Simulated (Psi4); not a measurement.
**SnH2O2 (SMILES [OH][Sn][OH]) at HF/def2-QZVPP (density fitting, core potential, sweep point 6)**

What is the vertical ionisation energy of SnH2O2 at HF/def2-QZVPP (density fitting, core potential, sweep point 6)? 

The calculation is run with Psi4 1.11.

## (1) Starting point

SnH2O2: 5 atoms, total charge 0, spin state singlet. SMILES: `[OH][Sn][OH]`. The shape is that of a PBE0-D4/def2-TZVP optimisation. This is one conformer, not always the lowest.

Bond lengths: O1–Sn2 1.987 Å, Sn2–O3 1.966 Å, O1–H4 0.960 Å, O3–H5 0.964 Å. Angles: O1–Sn2–O3 91.9°, Sn2–O1–H4 116.9°, Sn2–O3–H5 111.9°.

## (2) A single-point energy at HF/def2-QZVPP (density fitting, core potential, sweep point 6)

File h2o2sn.in:

```
memory 1600 MB

molecule mol {
  0 1
  O     -0.984300     0.177800    -0.613800
  Sn    -0.153700    -0.943900     0.800900
  O      1.561800     0.002900     0.636100
  H     -1.901200    -0.005600    -0.831400
  H      1.527200     0.695100    -0.033300
  symmetry c1
}

set basis def2-QZVPP
set reference rhf
set puream true
set scf_type df

e = energy("hf")
```

The run is started by

```bash
$ psi4 -n 1 h2o2sn.in h2o2sn.out
```

h2o2sn.out:

```text
[...]
    !!!  WARNING: ECP capability is in beta. Please check occupations closely.  !!!
[...]
  Running in c1 symmetry.
[...]
  Nuclear repulsion =  127.037901285481269
[...]
  Multiplicity = 1
[...]
  Nalpha       = 20
  Nbeta        = 20
[...]
    Number of basis functions: 256
[...]
   @DF-RHF iter   1:  -364.06380462213076   -2.02677e+00   3.49377e-03 DIIS/ADIIS
[...]
   @DF-RHF iter   8:  -364.37628517209004   -2.67323e-07   9.93875e-07 DIIS
[...]
    Orbital Energies [Eh]
    ---------------------
    Doubly Occupied:
       1A    -20.533734     2A    -20.527292     3A     -5.870547
       4A     -4.063756     5A     -4.057141     6A     -4.053793
       7A     -1.359990     8A     -1.349188     9A     -1.329002
      10A     -1.324690    11A     -1.317834    12A     -1.276389
      13A     -1.240351    14A     -0.678965    15A     -0.637982
      16A     -0.544517    17A     -0.492649    18A     -0.492629
      19A     -0.467360    20A     -0.368136
[...]
  @DF-RHF Final Energy:  -364.37628517209004
   => Energetics <=
    Nuclear Repulsion Energy =            127.0379012854812686
    One-Electron Energy =                -838.8562313632562564
    Two-Electron Energy =                 347.4420449056850089
    Total Energy =                       -364.3762851720900358
[...]
 Multipole Moments:
 ------------------------------------------------------------------------------------
     Multipole            Electronic (a.u.)      Nuclear  (a.u.)        Total (a.u.)
 ------------------------------------------------------------------------------------
 L = 1.  Multiply by 2.5417464519 to convert [e a0] to [Debye]
 Dipole X            :         -7.2530861            6.3334203           -0.9196658
 Dipole Y            :        -19.1712898           18.6165279           -0.5547619
 Dipole Z            :         15.0435047          -14.9107793            0.1327255
 Magnitude           :                                                    1.0822024
[...]
```

Wall time 6.3 s (1 thread of Intel Xeon at 2.60GHz (Ice Lake), shared host); peak memory 0.47 GiB.

## (3) The doublet cation

File job.dat:

```
memory 1600 MB

molecule {
  1 2
  O     -0.984300     0.177800    -0.613800
  Sn    -0.153700    -0.943900     0.800900
  O      1.561800     0.002900     0.636100
  H     -1.901200    -0.005600    -0.831400
  H      1.527200     0.695100    -0.033300
  symmetry c1
}

set {
  basis def2-QZVPP
  reference uhf
  puream true
  scf_type df
  maxiter 100
}

energy_value, wavefunction = energy('scf', return_wfn=True)
```

The run is started by

```bash
$ psi4 job.dat job.out -n 1
```

job.out:

```text
[...]
    !!!  WARNING: ECP capability is in beta. Please check occupations closely.  !!!
[...]
  Running in c1 symmetry.
[...]
  Nuclear repulsion =  127.037901285481269
[...]
  Multiplicity = 2
[...]
  Nalpha       = 20
  Nbeta        = 19
[...]
    Number of basis functions: 256
[...]
   @DF-UHF iter   1:  -363.76392878193320   -1.72689e+00   3.21417e-03 DIIS/ADIIS
[...]
   @DF-UHF iter  18:  -364.04532761784219   -2.11620e-07   4.66171e-07 DIIS
[...]
   @S^2 Observed:                8.392540029E-01
[...]
    Orbital Energies [Eh]
    ---------------------
    Alpha Occupied:
       1A    -20.868489     2A    -20.748218     3A     -6.150479
       4A     -4.342386     5A     -4.338884     6A     -4.331637
       7A     -1.664573     8A     -1.618386     9A     -1.608040
      10A     -1.602129    11A     -1.597850    12A     -1.580093
      13A     -1.479484    14A     -0.973691    15A     -0.898908
      16A     -0.858957    17A     -0.805382    18A     -0.737301
      19A     -0.686561    20A     -0.653473
    Alpha Virtual:
      21A     -0.202572    22A     -0.141204    23A     -0.097502
      24A     -0.057508    25A     -0.029673    26A     -0.022604
[...]
  @DF-UHF Final Energy:  -364.04532761784219
   => Energetics <=
    Nuclear Repulsion Energy =            127.0379012854812686
    One-Electron Energy =                -828.2119764099611530
    Two-Electron Energy =                 337.1287475066377510
    Total Energy =                       -364.0453276178421902
  UHF NO Occupations:
  HONO-2 :   18  A 1.9991695
  HONO-1 :   19  A 1.9571924
  HONO-0 :   20  A 1.0000000
  LUNO+0 :   21  A 0.0428076
  LUNO+1 :   22  A 0.0008305
[...]
 Multipole Moments:
 ------------------------------------------------------------------------------------
     Multipole            Electronic (a.u.)      Nuclear  (a.u.)        Total (a.u.)
 ------------------------------------------------------------------------------------
 L = 1.  Multiply by 2.5417464519 to convert [e a0] to [Debye]
 Dipole X            :         -7.7870823            6.3334203           -1.4536620
 Dipole Y            :        -19.0614614           18.6165279           -0.4449335
 Dipole Z            :         14.7121373          -14.9107793           -0.1986420
 Magnitude           :                                                    1.5331529
[...]
```

Run time: 9 s. Hardware: 1 thread of Intel Xeon at 2.60GHz (Ice Lake), shared host; peak memory 0.47 GiB.

## (4) Summary of results

Level: HF/def2-QZVPP (density fitting, core potential, sweep point 6).

```
                                          quantity          value
                      singlet SnH2O2: total energy  -364.37629 Eh
                     singlet SnH2O2: dipole moment         2.75 D
                       singlet SnH2O2: HOMO energy      -10.02 eV
                       singlet SnH2O2: LUMO energy        0.48 eV
                     singlet SnH2O2: HOMO–LUMO gap       10.50 eV
                      doublet cation: total energy  -364.04533 Eh
doublet cation: HOMO energy (highest over α and β)      -17.61 eV
 doublet cation: LUMO energy (lowest over α and β)       -7.73 eV
                              doublet cation: ⟨S²⟩          0.839
vertical ionisation energy (to the doublet cation)       9.006 eV
```

In words: Removing an electron at fixed nuclei costs 9.01 eV (869 kJ/mol). The negative HOMO energy of the first species, 10.02 eV, lies 1.01 eV above that difference.
